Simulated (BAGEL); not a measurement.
# singlet Si2NH5F+: a chain of runs

Aim: the energy (singlet Si2NH5F+, HF/def2-SV(P)), then the energy (doublet Si2NH5F, NEVPT2(3,3)/def2-SV(P)), then the energy (doublet Si2NH5F, CASPT2(3,3)/def2-SV(P)) of FH5NSi2. 

Program for the calculation: BAGEL 1.2.2.

**1. The molecule**

The species is Si2NH5F+ (9 atoms), meant as a singlet with charge +1. As SMILES of the parent species, `F[SiH2]N[SiH2]`. The N3–H7 distance was set to 1.922 Å, away from the relaxed value. That shape belongs to the parent species and isn't relaxed for this state. At this shape a bond of the SMILES string is far longer than usual.

Bond lengths: F1–Si2 1.600 Å, Si2–N3 1.712 Å, N3–Si4 1.736 Å, Si2–H5 1.480 Å, Si2–H6 1.477 Å, Si4–H8 1.489 Å, Si4–H9 1.494 Å. Angles: F1–Si2–N3 112.4°, Si2–N3–Si4 128.4°, F1–Si2–H5 106.1°, F1–Si2–H6 106.9°, N3–Si2–H5 109.2°, N3–Si2–H6 108.5°, N3–Si4–H8 106.6°, N3–Si4–H9 109.5°, H5–Si2–H6 113.9°, H8–Si4–H9 111.0°.

**2. A single-point energy at HF/def2-SV(P) (density fitting with svp-jkfit) (run 1)**

The input, calc.json:

```json
{ "bagel": [

{
  "title": "molecule",
  "basis": "def2-sv_p_.json",
  "df_basis": "svp-jkfit",
  "geometry": [
    { "atom": "F", "xyz": [ -3.97069631,  3.05117070, -0.81913580 ] },
    { "atom": "Si", "xyz": [ -1.15462644,  2.88997706,  0.27104720 ] },
    { "atom": "N", "xyz": [ -0.15401646, -0.16193063,  0.65258290 ] },
    { "atom": "Si", "xyz": [ -0.56578778, -2.13140320,  3.24320845 ] },
    { "atom": "H", "xyz": [  0.47866385,  4.16648706, -1.60715160 ] },
    { "atom": "H", "xyz": [ -1.18259439,  4.13001534,  2.77247767 ] },
    { "atom": "H", "xyz": [  1.13459157, -1.78049995, -2.33286690 ] },
    { "atom": "H", "xyz": [ -1.07582486, -0.46164119,  5.45097548 ] },
    { "atom": "H", "xyz": [  1.77407111, -3.65660115,  3.64912162 ] }
  ]
},
{ "title": "hf", "charge": 1 },
{ "title": "print", "file": "orbitals.molden", "orbitals": true }

]}
```

The basis set def2-SV(P) is read from a file made from the Basis Set Exchange's data (not shown).

Run with:

```
$ BAGEL_NUM_THREADS=1 BAGEL calc.json > calc.out
```

The program printed:

```text
* using 1 threads per process

  ===============================================================
  ===============================================================

  *** Geometry ***

  { "atom" : "F", "xyz" : [     -3.970696,      3.051171,     -0.819136 ] },
  { "atom" : "Si", "xyz" : [     -1.154626,      2.889977,      0.271047 ] },
  { "atom" : "N", "xyz" : [     -0.154016,     -0.161931,      0.652583 ] },
  { "atom" : "Si", "xyz" : [     -0.565788,     -2.131403,      3.243208 ] },
  { "atom" : "H", "xyz" : [      0.478664,      4.166487,     -1.607152 ] },
  { "atom" : "H", "xyz" : [     -1.182594,      4.130015,      2.772478 ] },
  { "atom" : "H", "xyz" : [      1.134592,     -1.780500,     -2.332867 ] },
  { "atom" : "H", "xyz" : [     -1.075825,     -0.461641,      5.450975 ] },
  { "atom" : "H", "xyz" : [      1.774071,     -3.656601,      3.649122 ] },

  Number of auxiliary basis functions:      500

  Since a DF basis is specified, we compute 2- and 3-index integrals:
    o Being stored without compression. Storage requirement is 0.022 GB

  Number of basis functions:       74
  Number of electrons      :       49

    * METHOD: MOLECULE                             0.24

  *** RHF ***

  === Nuclear Repulsion ===
   213.4490197584

      * DIIS with orbital gradients will be used.

  === RHF iteration (def2-sv_p_.json) ===
      0       -733.70515325          0.02191397           0.08
      1       -733.82389599          0.01808503           0.07
      2       -733.95145487          0.00272781           0.07
      3       -733.95493375          0.00138566           0.07
      4       -733.95590589          0.00020970           0.07
      5       -733.95595643          0.00006767           0.07
      6       -733.95596297          0.00002389           0.07
      7       -733.95596383          0.00000880           0.07
      8       -733.95596396          0.00000529           0.07
      9       -733.95596399          0.00000255           0.07
     10       -733.95596400          0.00000131           0.07
     11       -733.95596400          0.00000041           0.07
     12       -733.95596400          0.00000009           0.07
     13       -733.95596400          0.00000003           0.07
     14       -733.95596400          0.00000001           0.07
     15       -733.95596400          0.00000001           0.07
    * SCF iteration converged.

    * Permanent dipole moment:
           (   -1.288319,     3.049860,    -0.888585) a.u.

    * METHOD: HF                                   1.35

    * METHOD: PRINT                                0.01

  ===============================================================
```

Run time: 1.7 s. Hardware: 1 thread of Arm Neoverse V1, shared host; peak memory 0.15 GiB.

**3. Doublet neutral Si2NH5F: a single-point energy at NEVPT2(3,3)/def2-SV(P) (density fitting with svp-jkfit) (run 2)**

The input, input.json:

```json
{ "bagel" : [

{
  "title" : "molecule",
  "basis" : "def2-sv_p_.json",
  "df_basis" : "svp-jkfit",
  "geometry" : [
    { "atom" : "F", "xyz" : [ -3.97069631,  3.05117070, -0.81913580 ] },
    { "atom" : "Si", "xyz" : [ -1.15462644,  2.88997706,  0.27104720 ] },
    { "atom" : "N", "xyz" : [ -0.15401646, -0.16193063,  0.65258290 ] },
    { "atom" : "Si", "xyz" : [ -0.56578778, -2.13140320,  3.24320845 ] },
    { "atom" : "H", "xyz" : [  0.47866385,  4.16648706, -1.60715160 ] },
    { "atom" : "H", "xyz" : [ -1.18259439,  4.13001534,  2.77247767 ] },
    { "atom" : "H", "xyz" : [  1.13459157, -1.78049995, -2.33286690 ] },
    { "atom" : "H", "xyz" : [ -1.07582486, -0.46164119,  5.45097548 ] },
    { "atom" : "H", "xyz" : [  1.77407111, -3.65660115,  3.64912162 ] }
  ]
},
{
  "title" : "hf",
  "charge" : 1
},
{
  "title" : "casscf",
  "nstate" : 1,
  "nact" : 3,
  "nclosed" : 23,
  "nspin" : 1,
  "active" : [22, 25, 26],
  "maxiter" : 200,
  "natocc" : true
},
{
  "title" : "nevpt2",
  "nstate" : 1,
  "nact" : 3,
  "nclosed" : 23,
  "nspin" : 1,
  "active" : [22, 25, 26],
  "maxiter" : 200,
  "natocc" : true,
  "ncore" : 12
},
{
  "title" : "print",
  "file" : "orbitals.molden",
  "orbitals" : true
}

]}
```

The basis set def2-SV(P) is read from a file made from the Basis Set Exchange's data (not shown).

Run with:

```
$ BAGEL_NUM_THREADS=1 BAGEL input.json > input.out
```

The program printed:

```text
* using 1 threads per process

  ===============================================================
  ===============================================================

  *** Geometry ***

  { "atom" : "F", "xyz" : [     -3.970696,      3.051171,     -0.819136 ] },
  { "atom" : "Si", "xyz" : [     -1.154626,      2.889977,      0.271047 ] },
  { "atom" : "N", "xyz" : [     -0.154016,     -0.161931,      0.652583 ] },
  { "atom" : "Si", "xyz" : [     -0.565788,     -2.131403,      3.243208 ] },
  { "atom" : "H", "xyz" : [      0.478664,      4.166487,     -1.607152 ] },
  { "atom" : "H", "xyz" : [     -1.182594,      4.130015,      2.772478 ] },
  { "atom" : "H", "xyz" : [      1.134592,     -1.780500,     -2.332867 ] },
  { "atom" : "H", "xyz" : [     -1.075825,     -0.461641,      5.450975 ] },
  { "atom" : "H", "xyz" : [      1.774071,     -3.656601,      3.649122 ] },

  Number of auxiliary basis functions:      500

  Since a DF basis is specified, we compute 2- and 3-index integrals:
    o Being stored without compression. Storage requirement is 0.022 GB

  Number of basis functions:       74
  Number of electrons      :       49

    * METHOD: MOLECULE                             0.24

  *** RHF ***

  === Nuclear Repulsion ===
   213.4490197584

      * DIIS with orbital gradients will be used.

  === RHF iteration (def2-sv_p_.json) ===
      0       -733.70515325          0.02191397           0.08
      1       -733.82389599          0.01808503           0.07
      2       -733.95145487          0.00272781           0.07
      3       -733.95493375          0.00138566           0.07
      4       -733.95590589          0.00020970           0.07
      5       -733.95595643          0.00006767           0.07
      6       -733.95596297          0.00002389           0.07
      7       -733.95596383          0.00000880           0.07
      8       -733.95596396          0.00000529           0.07
      9       -733.95596399          0.00000255           0.07
     10       -733.95596400          0.00000131           0.07
     11       -733.95596400          0.00000041           0.07
     12       -733.95596400          0.00000009           0.07
     13       -733.95596400          0.00000003           0.08
     14       -733.95596400          0.00000001           0.07
     15       -733.95596400          0.00000001           0.08
    * SCF iteration converged.

    * Permanent dipole moment:
           (   -1.288319,     3.049860,    -0.888585) a.u.

    * METHOD: HF                                   1.36

  ---------------------------
      CASSCF calculation
  ---------------------------

    ==== Active orbitals : =====
         Orbital 22
         Orbital 25
         Orbital 26
    ============================

    * nstate   :      1
    * nclosed  :     23
    * nact     :      3
    * nvirt    :     48
  === CASSCF iteration (def2-sv_p_.json) ===

    * Using the second-order algorithm

      0  0      -734.20674731     1.17e-02      0.03

      1  0      -734.28472020     3.81e-03      0.41

      2  0      -734.29917873     7.72e-04      0.44

      3  0      -734.29961226     1.54e-04      0.49

      4  0      -734.29962050     2.63e-05      0.46

      5  0      -734.29962071     5.48e-06      0.46

      6  0      -734.29962072     1.32e-06      0.44

      7  0      -734.29962072     3.36e-07      0.46

      8  0      -734.29962072     8.83e-08      0.42

      9  0      -734.29962072     2.39e-08      0.39

     10  0      -734.29962072     6.75e-09      0.36

    * Second-order optimization converged. *

     guess   0:   closed 1..                  open .1.

  === FCI iteration ===

      0  0      -734.22849057     6.21e-02      0.00
      1  0      -734.29460231     1.54e-02      0.00
      2  0      -734.29959376     8.71e-04      0.00
      3  0      -734.29961591     2.81e-04      0.00
      4  0      -734.29962047     8.01e-05      0.00
      5  0      -734.29962071     1.61e-05      0.00
      6  0      -734.29962072     2.91e-07      0.00
      7  0 *    -734.29962072     1.18e-15      0.00

     * ci vector, state   0, <S^2> = 0.7500
       2a.    -0.9334152147
       .a2    -0.3571684371

    * METHOD: CASSCF                               4.54

    * freezing 12 orbitals

  === DF-NEVPT2 calculation ===

    * 3-index integral transformation done
    * assembly done

      NEVPT2 correlation energy:   -0.4701140411      0.13

          (+0)     -0.3814801934
          (+0)'    -0.0206451253
          (+1)     -0.0164447187
          (+1)'    -0.0005117070
          (+2)     -0.0004646270
          (-1)     -0.0479412288
          (-1)'    -0.0004893256
          (-2)     -0.0021371154

      NEVPT2 total energy:       -734.7697347574

    * METHOD: NEVPT2                               0.27

    * METHOD: PRINT                                0.01

  ===============================================================
```

Run time: 6.6 s. Hardware: 1 thread of Arm Neoverse V1, shared host; peak memory 0.15 GiB.

**4. Doublet neutral Si2NH5F: a single-point energy at CASPT2(3,3)/def2-SV(P) (density fitting with svp-jkfit) (run 3)**

Changes to input.json since step 3:

```diff
@@ -6,2 +6,3 @@
   "df_basis" : "svp-jkfit",
+  "angstrom" : "false",
   "geometry" : [
@@ -30,14 +31,3 @@
   "maxiter" : 200,
-  "natocc" : true
-},
-{
-  "title" : "nevpt2",
-  "nstate" : 1,
-  "nact" : 3,
-  "nclosed" : 23,
-  "nspin" : 1,
-  "active" : [22, 25, 26],
-  "maxiter" : 200,
-  "natocc" : true,
-  "ncore" : 12
+  "natocc" : "true"
 },
@@ -46,3 +36,13 @@
   "file" : "orbitals.molden",
-  "orbitals" : true
+  "orbitals" : "true"
+},
+{
+  "title" : "smith",
+  "method" : "caspt2",
+  "ms" : "true",
+  "xms" : "true",
+  "sssr" : "true",
+  "shift" : 0.2,
+  "shift_imag" : "true",
+  "ncore" : 12
 }
```

The basis set def2-SV(P) is read from a file made from the Basis Set Exchange's data (not shown).

Run with:

```
$ BAGEL_NUM_THREADS=1 BAGEL input.json > input.out
```

The program printed:

```text
* using 1 threads per process

  ===============================================================
  ===============================================================

  *** Geometry ***

  { "atom" : "F", "xyz" : [     -3.970696,      3.051171,     -0.819136 ] },
  { "atom" : "Si", "xyz" : [     -1.154626,      2.889977,      0.271047 ] },
  { "atom" : "N", "xyz" : [     -0.154016,     -0.161931,      0.652583 ] },
  { "atom" : "Si", "xyz" : [     -0.565788,     -2.131403,      3.243208 ] },
  { "atom" : "H", "xyz" : [      0.478664,      4.166487,     -1.607152 ] },
  { "atom" : "H", "xyz" : [     -1.182594,      4.130015,      2.772478 ] },
  { "atom" : "H", "xyz" : [      1.134592,     -1.780500,     -2.332867 ] },
  { "atom" : "H", "xyz" : [     -1.075825,     -0.461641,      5.450975 ] },
  { "atom" : "H", "xyz" : [      1.774071,     -3.656601,      3.649122 ] },

  Number of auxiliary basis functions:      500

  Since a DF basis is specified, we compute 2- and 3-index integrals:
    o Being stored without compression. Storage requirement is 0.022 GB

  Number of basis functions:       74
  Number of electrons      :       49

    * METHOD: MOLECULE                             0.24

  *** RHF ***

  === Nuclear Repulsion ===
   213.4490197584

      * DIIS with orbital gradients will be used.

  === RHF iteration (def2-sv_p_.json) ===
      0       -733.70515325          0.02191397           0.08
      1       -733.82389599          0.01808503           0.07
      2       -733.95145487          0.00272781           0.07
      3       -733.95493375          0.00138566           0.07
      4       -733.95590589          0.00020970           0.07
      5       -733.95595643          0.00006767           0.07
      6       -733.95596297          0.00002389           0.07
      7       -733.95596383          0.00000880           0.07
      8       -733.95596396          0.00000529           0.07
      9       -733.95596399          0.00000255           0.07
     10       -733.95596400          0.00000131           0.07
     11       -733.95596400          0.00000041           0.07
     12       -733.95596400          0.00000009           0.07
     13       -733.95596400          0.00000003           0.07
     14       -733.95596400          0.00000001           0.07
     15       -733.95596400          0.00000001           0.07
    * SCF iteration converged.

    * Permanent dipole moment:
           (   -1.288319,     3.049860,    -0.888585) a.u.

    * METHOD: HF                                   1.34

  ---------------------------
      CASSCF calculation
  ---------------------------

    ==== Active orbitals : =====
         Orbital 22
         Orbital 25
         Orbital 26
    ============================

    * nstate   :      1
    * nclosed  :     23
    * nact     :      3
    * nvirt    :     48
  === CASSCF iteration (def2-sv_p_.json) ===

    * Using the second-order algorithm

      0  0      -734.20674731     1.17e-02      0.03

      1  0      -734.28472020     3.81e-03      0.41

      2  0      -734.29917873     7.72e-04      0.45

      3  0      -734.29961226     1.54e-04      0.48

      4  0      -734.29962050     2.63e-05      0.47

      5  0      -734.29962071     5.48e-06      0.46

      6  0      -734.29962072     1.32e-06      0.44

      7  0      -734.29962072     3.36e-07      0.45

      8  0      -734.29962072     8.83e-08      0.42

      9  0      -734.29962072     2.39e-08      0.39

     10  0      -734.29962072     6.75e-09      0.36

    * Second-order optimization converged. *

     guess   0:   closed 1..                  open .1.

  === FCI iteration ===

      0  0      -734.22849057     6.21e-02      0.00
      1  0      -734.29460231     1.54e-02      0.00
      2  0      -734.29959376     8.71e-04      0.00
      3  0      -734.29961591     2.81e-04      0.00
      4  0      -734.29962047     8.01e-05      0.00
      5  0      -734.29962071     1.61e-05      0.00
      6  0      -734.29962072     2.91e-07      0.00
      7  0 *    -734.29962072     1.18e-15      0.00

     * ci vector, state   0, <S^2> = 0.7500
       2a.    -0.9334152147
       .a2    -0.3571684371

    * METHOD: CASSCF                               4.54

    * METHOD: PRINT                                0.01

  === SMITH program ===

    * freezing 12 orbitals

    * Approximate memory requirement for SMITH calulation per MPI process:
      o Storage requirement for T-amplitude, lambda, and residual is 0.01 GB
      o Storage requirement for MO integrals is 0.00 GB
    * Calculating and saving rdm4f

    * Zeroth order energy : state  0       -0.8433200319

    * CASPT2 iteration is performed using orthogonal basis

      -------------------------------------------  CASPT2 iteration  ---------------------------------------------------
       #      aibj      arbs      arbi      airj      risj      airs      arst      rist         Etot      error   time
      ------------------------------------------------------------------------------------------------------------------

       0  -0.38028  -0.00272  -0.05118  -0.01789  -0.00067  -0.02043  -0.00061  -0.00062   -0.4744037  0.0010421   0.07
       1  -0.38034  -0.00273  -0.05127  -0.01795  -0.00070  -0.02062  -0.00062  -0.00065   -0.4748751  0.0001279   0.06
       2  -0.38034  -0.00273  -0.05127  -0.01795  -0.00070  -0.02063  -0.00063  -0.00065   -0.4748838  0.0000211   0.06
       3  -0.38034  -0.00273  -0.05127  -0.01795  -0.00070  -0.02063  -0.00063  -0.00065   -0.4748840  0.0000037   0.06
       4  -0.38034  -0.00273  -0.05127  -0.01795  -0.00070  -0.02063  -0.00063  -0.00065   -0.4748840  0.0000006   0.06

      ------------------------------------------------------------------------------------------------------------------

    * CASPT2 energy : state  0     -734.7771635290
        w/o shift correction       -734.7745047134
        reference weight              0.8661242247

    * METHOD: SMITH                                0.52

  ===============================================================
```

Run time: 6.9 s. Hardware: 1 thread of Arm Neoverse V1, shared host; peak memory 0.15 GiB.

**5. What came out**

| quantity | value |
| --- | --- |
| run 1, HF/def2-SV(P): total energy | -733.95596 Eh |
| run 1, HF/def2-SV(P): HOMO energy | -16.72 eV |
| run 1, HF/def2-SV(P): LUMO energy | -6.50 eV |
| run 1, HF/def2-SV(P): HOMO–LUMO gap | 10.21 eV |
| doublet neutral Si2NH5F, run 2: total energy | -734.76973 Eh |
| doublet neutral Si2NH5F, run 3: total energy | -734.77716 Eh |
